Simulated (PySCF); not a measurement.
# Bi: excitation energies in aug-cc-pwCVDZ-PP with ECP60, part 3 of 4

Aim: the excitation energy of bismuth from differences of total energies, at each level of theory, and how far each lands from the tabulated value where there is one.

PySCF 2.14.0; aug-cc-pwCVDZ-PP with ECP60, a scalar-relativistic core potential. The scripts are equivalent inputs of a driver's runs. The steps go on from the part before.

## 6. Bi [Xe] 4f14 5d10 6s1 6p4, s spin flipped

**UHF**

Input file input.py:

```python
from pyscf import gto, scf, dft, mp, cc
import basis_set_exchange as bse
txt = bse.get_basis("aug-cc-pwCVDZ-PP", elements=["Bi"], fmt="nwchem", header=False)
cut = txt.index("\nECP")
mol = gto.M(atom="Bi 0 0 0", charge=0, spin=1, symmetry="D2h",
            basis=gto.basis.parse(txt[:cut]),
            ecp={"Bi": gto.basis.parse_ecp(txt[cut:])})
mf = scf.UHF(mol)
mf.irrep_nelec = {'Ag': (3, 4), 'B1g': (1, 1), 'B2g': (1, 1), 'B3g': (1, 1), 'B1u': (2, 1), 'B2u': (2, 2), 'B3u': (2, 1)}
mf.kernel()
```

Output:

```text
damping factor = 0
level_shift factor = 0
DIIS = <class 'pyscf.scf.diis.CDIIS'>
diis_start_cycle = 1
diis_space = 10
diis_damp = 0
SCF conv_tol = 1e-09
SCF conv_tol_grad = None
number electrons alpha = 12  beta = 11
cycle= 1 E= -213.105078892483  delta_E= -0.00217  |g|= 0.0162  |ddm|= 0.104
cycle= 2 E= -213.105375834137  delta_E= -0.000297  |g|= 0.00707  |ddm|= 0.0342
cycle= 3 E= -213.105457102208  delta_E= -8.13e-05  |g|= 0.00172  |ddm|= 0.0263
cycle= 4 E= -213.105462674337  delta_E= -5.57e-06  |g|= 0.000312  |ddm|= 0.0102
cycle= 5 E= -213.105462753717  delta_E= -7.94e-08  |g|= 7.12e-05  |ddm|= 0.00115
cycle= 6 E= -213.105462766031  delta_E= -1.23e-08  |g|= 2.62e-05  |ddm|= 0.00053
cycle= 7 E= -213.105462768266  delta_E= -2.24e-09  |g|= 3.17e-06  |ddm|= 0.000318
cycle= 8 E= -213.105462768296  delta_E= -2.95e-11  |g|= 4.78e-07  |ddm|= 4.04e-05
converged SCF energy = -213.105462768296  <S^2> = 1.7640637  2S+1 = 2.8383543
```

CPU time 0.33 s on a shared host, the integrals not counted.

Orbital energies by shell (radii are means over both spins):

```csv
shell,electrons,mean orbital energy (eV),spread (eV),rms radius (bohr)
5s β,1,-184.42,0,0.899
5s α,1,-184.21,0,0.899
5p β,3,-118.46,0.160,1.02
5p α,3,-118.42,0.542,1.02
5d β,5,-38.173,0.338,1.32
5d α,5,-37.992,0.685,1.32
6s β,1,-19.620,0,2.32
6p β,1,-8.263,0,3.29
6p α,3,-7.732,1.243,3.29
```

⟨S²⟩ = 1.764, ⟨L²⟩ = 2.03.

Energies and moments cover only the electrons outside the core potential. Spin-orbit coupling is strong in this species (close to jj coupling), so the high-spin LS determinant is a model state, not a physical level. With the s spin flipped the determinant is a mixture of two multiplicities, not a spectroscopic state.

**LDA**

input.py differs from the last one in:

```diff
@@ -7,3 +7,3 @@
             ecp={"Bi": gto.basis.parse_ecp(txt[cut:])})
-mf = scf.UHF(mol)
+mf = dft.UKS(mol, xc="LDA,VWN")
 mf.irrep_nelec = {'Ag': (3, 4), 'B1g': (1, 1), 'B2g': (1, 1), 'B3g': (1, 1), 'B1u': (2, 1), 'B2u': (2, 2), 'B3u': (2, 1)}
```

Output:

```text
damping factor = 0
level_shift factor = 0
DIIS = <class 'pyscf.scf.diis.CDIIS'>
diis_start_cycle = 1
diis_space = 10
diis_damp = 0
SCF conv_tol = 1e-09
SCF conv_tol_grad = None
number electrons alpha = 12  beta = 11
XC functionals = LDA,VWN
    P. A. M. Dirac.,  Math. Proc. Cambridge Philos. Soc. 26, 376 (1930)
    F. Bloch.,  Z. Phys. 57, 545 (1929)
    S. H. Vosko, L. Wilk, and M. Nusair.,  Can. J. Phys. 58, 1200 (1980)
cycle= 1 E= -213.914152542754  delta_E= -0.0182  |g|= 0.051  |ddm|= 0.883
cycle= 2 E= -213.914937729112  delta_E= -0.000785  |g|= 0.0216  |ddm|= 0.222
cycle= 3 E= -213.915057044656  delta_E= -0.000119  |g|= 0.00201  |ddm|= 0.0505
cycle= 4 E= -213.915058781729  delta_E= -1.74e-06  |g|= 0.000584  |ddm|= 0.00942
cycle= 5 E= -213.915058944805  delta_E= -1.63e-07  |g|= 2.7e-05  |ddm|= 0.00212
cycle= 6 E= -213.915058945251  delta_E= -4.46e-10  |g|= 1.49e-06  |ddm|= 0.000154
converged SCF energy = -213.915058945251  <S^2> = 1.7503064  2S+1 = 2.8286438
```

CPU time 0.44 s on a shared host, the integrals not counted.

**PBE**

input.py differs from the last one in:

```diff
@@ -7,3 +7,3 @@
             ecp={"Bi": gto.basis.parse_ecp(txt[cut:])})
-mf = dft.UKS(mol, xc="LDA,VWN")
+mf = dft.UKS(mol, xc="PBE")
 mf.irrep_nelec = {'Ag': (3, 4), 'B1g': (1, 1), 'B2g': (1, 1), 'B3g': (1, 1), 'B1u': (2, 1), 'B2u': (2, 2), 'B3u': (2, 1)}
```

Output:

```text
damping factor = 0
level_shift factor = 0
DIIS = <class 'pyscf.scf.diis.CDIIS'>
diis_start_cycle = 1
diis_space = 10
diis_damp = 0
SCF conv_tol = 1e-09
SCF conv_tol_grad = None
number electrons alpha = 12  beta = 11
XC functionals = PBE
    J. P. Perdew, K. Burke, and M. Ernzerhof.,  Phys. Rev. Lett. 77, 3865 (1996)
    J. P. Perdew, K. Burke, and M. Ernzerhof.,  Phys. Rev. Lett. 78, 1396 (1997)
    J. P. Perdew, K. Burke, and M. Ernzerhof.,  Phys. Rev. Lett. 77, 3865 (1996)
    J. P. Perdew, K. Burke, and M. Ernzerhof.,  Phys. Rev. Lett. 78, 1396 (1997)
cycle= 1 E= -214.227355232409  delta_E= -0.0136  |g|= 0.0213  |ddm|= 0.829
cycle= 2 E= -214.227649872175  delta_E= -0.000295  |g|= 0.0203  |ddm|= 0.199
cycle= 3 E= -214.227863628859  delta_E= -0.000214  |g|= 0.00301  |ddm|= 0.0703
cycle= 4 E= -214.22786661582  delta_E= -2.99e-06  |g|= 0.000223  |ddm|= 0.00997
cycle= 5 E= -214.227866667769  delta_E= -5.19e-08  |g|= 2.4e-05  |ddm|= 0.00145
cycle= 6 E= -214.227866668175  delta_E= -4.06e-10  |g|= 1.66e-06  |ddm|= 0.000152
converged SCF energy = -214.227866668175  <S^2> = 1.7505047  2S+1 = 2.828784
```

It used 0.84 s of CPU time after the integrals (shared host).

**PBE0**

input.py differs from the last one in:

```diff
@@ -7,3 +7,3 @@
             ecp={"Bi": gto.basis.parse_ecp(txt[cut:])})
-mf = dft.UKS(mol, xc="PBE")
+mf = dft.UKS(mol, xc="PBE0")
 mf.irrep_nelec = {'Ag': (3, 4), 'B1g': (1, 1), 'B2g': (1, 1), 'B3g': (1, 1), 'B1u': (2, 1), 'B2u': (2, 2), 'B3u': (2, 1)}
```

Output:

```text
damping factor = 0
level_shift factor = 0
DIIS = <class 'pyscf.scf.diis.CDIIS'>
diis_start_cycle = 1
diis_space = 10
diis_damp = 0
SCF conv_tol = 1e-09
SCF conv_tol_grad = None
number electrons alpha = 12  beta = 11
XC functionals = PBE0
    C. Adamo and V. Barone.,  J. Chem. Phys. 110, 6158 (1999)
    M. Ernzerhof and G. E. Scuseria.,  J. Chem. Phys. 110, 5029 (1999)
cycle= 1 E= -214.188109120235  delta_E= -0.00887  |g|= 0.0176  |ddm|= 0.602
cycle= 2 E= -214.188299035826  delta_E= -0.00019  |g|= 0.013  |ddm|= 0.0976
cycle= 3 E= -214.188355319806  delta_E= -5.63e-05  |g|= 0.00159  |ddm|= 0.0348
cycle= 4 E= -214.188357362466  delta_E= -2.04e-06  |g|= 0.000355  |ddm|= 0.00854
cycle= 5 E= -214.188357510363  delta_E= -1.48e-07  |g|= 2.7e-05  |ddm|= 0.00256
cycle= 6 E= -214.188357511464  delta_E= -1.1e-09  |g|= 3.59e-06  |ddm|= 0.000216
cycle= 7 E= -214.188357511484  delta_E= -1.94e-11  |g|= 3.67e-07  |ddm|= 2.27e-05
converged SCF energy = -214.188357511484  <S^2> = 1.75161  2S+1 = 2.8295653
```

It used 1 s of CPU time after the integrals (shared host).

**r2SCAN**

input.py differs from the last one in:

```diff
@@ -7,3 +7,3 @@
             ecp={"Bi": gto.basis.parse_ecp(txt[cut:])})
-mf = dft.UKS(mol, xc="PBE0")
+mf = dft.UKS(mol, xc="R2SCAN")
 mf.irrep_nelec = {'Ag': (3, 4), 'B1g': (1, 1), 'B2g': (1, 1), 'B3g': (1, 1), 'B1u': (2, 1), 'B2u': (2, 2), 'B3u': (2, 1)}
```

Output:

```text
damping factor = 0
level_shift factor = 0
DIIS = <class 'pyscf.scf.diis.CDIIS'>
diis_start_cycle = 1
diis_space = 10
diis_damp = 0
SCF conv_tol = 1e-09
SCF conv_tol_grad = None
number electrons alpha = 12  beta = 11
XC functionals = R2SCAN
    J. W. Furness, A. D. Kaplan, J. Ning, J. P. Perdew, and J. Sun.,  J. Phys. Chem. Lett. 11, 8208-8215 (2020)
    J. W. Furness, A. D. Kaplan, J. Ning, J. P. Perdew, and J. Sun.,  J. Phys. Chem. Lett. 11, 9248-9248 (2020)
    J. W. Furness, A. D. Kaplan, J. Ning, J. P. Perdew, and J. Sun.,  J. Phys. Chem. Lett. 11, 8208-8215 (2020)
    J. W. Furness, A. D. Kaplan, J. Ning, J. P. Perdew, and J. Sun.,  J. Phys. Chem. Lett. 11, 9248-9248 (2020)
cycle= 1 E= -214.288043245  delta_E= -0.00994  |g|= 0.024  |ddm|= 0.658
cycle= 2 E= -214.288224881067  delta_E= -0.000182  |g|= 0.0232  |ddm|= 0.149
cycle= 3 E= -214.288397185257  delta_E= -0.000172  |g|= 0.0013  |ddm|= 0.0537
cycle= 4 E= -214.288399986962  delta_E= -2.8e-06  |g|= 0.000404  |ddm|= 0.0109
cycle= 5 E= -214.288400352872  delta_E= -3.66e-07  |g|= 7.38e-05  |ddm|= 0.00327
cycle= 6 E= -214.288400370802  delta_E= -1.79e-08  |g|= 1.15e-05  |ddm|= 0.000728
cycle= 7 E= -214.288400371168  delta_E= -3.66e-10  |g|= 2.03e-06  |ddm|= 0.000111
converged SCF energy = -214.288400371168  <S^2> = 1.7524375  2S+1 = 2.8301502
```

It used 1.7 s of CPU time after the integrals (shared host).

**wB97X-V**

input.py differs from the last one in:

```diff
@@ -7,3 +7,3 @@
             ecp={"Bi": gto.basis.parse_ecp(txt[cut:])})
-mf = dft.UKS(mol, xc="R2SCAN")
+mf = dft.UKS(mol, xc="WB97X_V")
 mf.irrep_nelec = {'Ag': (3, 4), 'B1g': (1, 1), 'B2g': (1, 1), 'B3g': (1, 1), 'B1u': (2, 1), 'B2u': (2, 2), 'B3u': (2, 1)}
```

Output:

```text
damping factor = 0
level_shift factor = 0
DIIS = <class 'pyscf.scf.diis.CDIIS'>
diis_start_cycle = 1
diis_space = 10
diis_damp = 0
SCF conv_tol = 1e-09
SCF conv_tol_grad = None
number electrons alpha = 12  beta = 11
XC functionals = WB97X_V
    N. Mardirossian and M. Head-Gordon.,  Phys. Chem. Chem. Phys. 16, 9904-9924 (2014)
NLC functional = WB97X_V
cycle= 1 E= -214.140924320318  delta_E= -0.0103  |g|= 0.0237  |ddm|= 0.574
cycle= 2 E= -214.141426063769  delta_E= -0.000502  |g|= 0.00988  |ddm|= 0.096
cycle= 3 E= -214.141489203236  delta_E= -6.31e-05  |g|= 0.00389  |ddm|= 0.0398
cycle= 4 E= -214.141504688249  delta_E= -1.55e-05  |g|= 0.000676  |ddm|= 0.0191
cycle= 5 E= -214.141505923541  delta_E= -1.24e-06  |g|= 6.53e-05  |ddm|= 0.00645
cycle= 6 E= -214.141505937614  delta_E= -1.41e-08  |g|= 1.3e-05  |ddm|= 0.000528
cycle= 7 E= -214.141505938173  delta_E= -5.59e-10  |g|= 2e-06  |ddm|= 0.00011
converged SCF energy = -214.141505938173  <S^2> = 1.7514054  2S+1 = 2.8294207
```

CPU time 1.7 s on a shared host, the integrals not counted.

**wB97X**

input.py differs from the last one in:

```diff
@@ -7,3 +7,3 @@
             ecp={"Bi": gto.basis.parse_ecp(txt[cut:])})
-mf = dft.UKS(mol, xc="WB97X_V")
+mf = dft.UKS(mol, xc="WB97X")
 mf.irrep_nelec = {'Ag': (3, 4), 'B1g': (1, 1), 'B2g': (1, 1), 'B3g': (1, 1), 'B1u': (2, 1), 'B2u': (2, 2), 'B3u': (2, 1)}
```

Output:

```text
damping factor = 0
level_shift factor = 0
DIIS = <class 'pyscf.scf.diis.CDIIS'>
diis_start_cycle = 1
diis_space = 10
diis_damp = 0
SCF conv_tol = 1e-09
SCF conv_tol_grad = None
number electrons alpha = 12  beta = 11
XC functionals = WB97X
    J.-D. Chai and M. Head-Gordon.,  J. Chem. Phys. 128, 084106 (2008)
cycle= 1 E= -214.207092795034  delta_E= -0.0114  |g|= 0.026  |ddm|= 0.676
cycle= 2 E= -214.20766225538  delta_E= -0.000569  |g|= 0.0124  |ddm|= 0.11
cycle= 3 E= -214.207737620246  delta_E= -7.54e-05  |g|= 0.00384  |ddm|= 0.041
cycle= 4 E= -214.207757563592  delta_E= -1.99e-05  |g|= 0.000646  |ddm|= 0.0222
cycle= 5 E= -214.207758803506  delta_E= -1.24e-06  |g|= 8.36e-05  |ddm|= 0.00513
cycle= 6 E= -214.207758830225  delta_E= -2.67e-08  |g|= 1.35e-05  |ddm|= 0.000654
cycle= 7 E= -214.207758830865  delta_E= -6.4e-10  |g|= 2.29e-06  |ddm|= 0.000108
converged SCF energy = -214.207758830865  <S^2> = 1.7506399  2S+1 = 2.8288796
```

CPU time 1.2 s on a shared host, the integrals not counted.

**HSE06**

input.py differs from the last one in:

```diff
@@ -7,3 +7,3 @@
             ecp={"Bi": gto.basis.parse_ecp(txt[cut:])})
-mf = dft.UKS(mol, xc="WB97X")
+mf = dft.UKS(mol, xc="HSE06")
 mf.irrep_nelec = {'Ag': (3, 4), 'B1g': (1, 1), 'B2g': (1, 1), 'B3g': (1, 1), 'B1u': (2, 1), 'B2u': (2, 2), 'B3u': (2, 1)}
```

Output:

```text
damping factor = 0
level_shift factor = 0
DIIS = <class 'pyscf.scf.diis.CDIIS'>
diis_start_cycle = 1
diis_space = 10
diis_damp = 0
SCF conv_tol = 1e-09
SCF conv_tol_grad = None
number electrons alpha = 12  beta = 11
XC functionals = HSE06
    J. Heyd, G. E. Scuseria, and M. Ernzerhof.,  J. Chem. Phys. 118, 8207 (2003)
    J. Heyd, G. E. Scuseria, and M. Ernzerhof.,  J. Chem. Phys. 124, 219906 (2006)
    A. V. Krukau, O. A. Vydrov, A. F. Izmaylov, and G. E. Scuseria.,  J. Chem. Phys. 125, 224106 (2006)
cycle= 1 E= -214.188134913789  delta_E= -0.00845  |g|= 0.0184  |ddm|= 0.593
cycle= 2 E= -214.188323978923  delta_E= -0.000189  |g|= 0.0163  |ddm|= 0.128
cycle= 3 E= -214.188424191317  delta_E= -0.0001  |g|= 0.0012  |ddm|= 0.0437
cycle= 4 E= -214.188425340359  delta_E= -1.15e-06  |g|= 0.000286  |ddm|= 0.00754
cycle= 5 E= -214.18842542302  delta_E= -8.27e-08  |g|= 1.62e-05  |ddm|= 0.00182
cycle= 6 E= -214.188425423309  delta_E= -2.89e-10  |g|= 1.76e-06  |ddm|= 0.000127
converged SCF energy = -214.188425423309  <S^2> = 1.7515551  2S+1 = 2.8295265
```

CPU time 1.9 s on a shared host, the integrals not counted.

**MN15**

input.py differs from the last one in:

```diff
@@ -7,3 +7,3 @@
             ecp={"Bi": gto.basis.parse_ecp(txt[cut:])})
-mf = dft.UKS(mol, xc="HSE06")
+mf = dft.UKS(mol, xc="MN15")
 mf.irrep_nelec = {'Ag': (3, 4), 'B1g': (1, 1), 'B2g': (1, 1), 'B3g': (1, 1), 'B1u': (2, 1), 'B2u': (2, 2), 'B3u': (2, 1)}
```

Output:

```text
damping factor = 0
level_shift factor = 0
DIIS = <class 'pyscf.scf.diis.CDIIS'>
diis_start_cycle = 1
diis_space = 10
diis_damp = 0
SCF conv_tol = 1e-09
SCF conv_tol_grad = None
number electrons alpha = 12  beta = 11
XC functionals = MN15
    H. S. Yu, X. He, S. L. Li, and D. G. Truhlar.,  Chem. Sci. 7, 5032-5051 (2016)
    H. S. Yu, X. He, S. L. Li, and D. G. Truhlar.,  Chem. Sci. 7, 5032-5051 (2016)
cycle= 1 E= -213.746864219901  delta_E= -0.0222  |g|= 0.0984  |ddm|= 1.06
cycle= 2 E= -213.747857297439  delta_E= -0.000993  |g|= 0.0632  |ddm|= 0.358
cycle= 3 E= -213.748726530405  delta_E= -0.000869  |g|= 0.0048  |ddm|= 0.133
cycle= 4 E= -213.748738235148  delta_E= -1.17e-05  |g|= 0.000722  |ddm|= 0.019
cycle= 5 E= -213.748739042188  delta_E= -8.07e-07  |g|= 7.73e-05  |ddm|= 0.00338
cycle= 6 E= -213.748739062827  delta_E= -2.06e-08  |g|= 1.13e-05  |ddm|= 0.000623
cycle= 7 E= -213.748739063338  delta_E= -5.11e-10  |g|= 2.11e-06  |ddm|= 9.43e-05
converged SCF energy = -213.748739063338  <S^2> = 1.7508001  2S+1 = 2.8289928
```

It used 1.8 s of CPU time after the integrals (shared host).

## 7. Bi [Xe] 4f14 5d10 6s1 6p4, s spin flipped, continued

**MP2 (valence)**

Edit input.py of step 6 so:

```diff
@@ -7,4 +7,5 @@
             ecp={"Bi": gto.basis.parse_ecp(txt[cut:])})
-mf = dft.UKS(mol, xc="MN15")
+mf = scf.UHF(mol)
 mf.irrep_nelec = {'Ag': (3, 4), 'B1g': (1, 1), 'B2g': (1, 1), 'B3g': (1, 1), 'B1u': (2, 1), 'B2u': (2, 2), 'B3u': (2, 1)}
 mf.kernel()
+mp.UMP2(mf, frozen=9).kernel()
```

This step left no log, only its results.

It used 0.03 s of CPU time after the integrals (shared host).

With 5 electrons correlated, the MP2 correlation energy is -0.08247 hartree (-0.01253 same spin, -0.06995 opposite spin); the SCS form gives -0.08811. Largest pairs of shells: 6p-6p -0.0431, 6s-6p -0.0393, 6s-6s 0.0000.

**MP2 (valence and next inner shell)**

input.py differs from the last one in:

```diff
@@ -10,2 +10,2 @@
 mf.kernel()
-mp.UMP2(mf, frozen=9).kernel()
+mp.UMP2(mf, frozen=0).kernel()
```

The driver printed no log here.

It used 0.07 s of CPU time after the integrals (shared host).

With 23 electrons correlated, the MP2 correlation energy is -0.51015 hartree (-0.17564 same spin, -0.33451 opposite spin); the SCS form gives -0.45996. Largest pairs of shells: 5d-5d -0.2063, 5d-6p -0.0922, 5p-5d -0.0504, 6p-6p -0.0431, 6s-6p -0.0393.

[end of part 3 of 4]
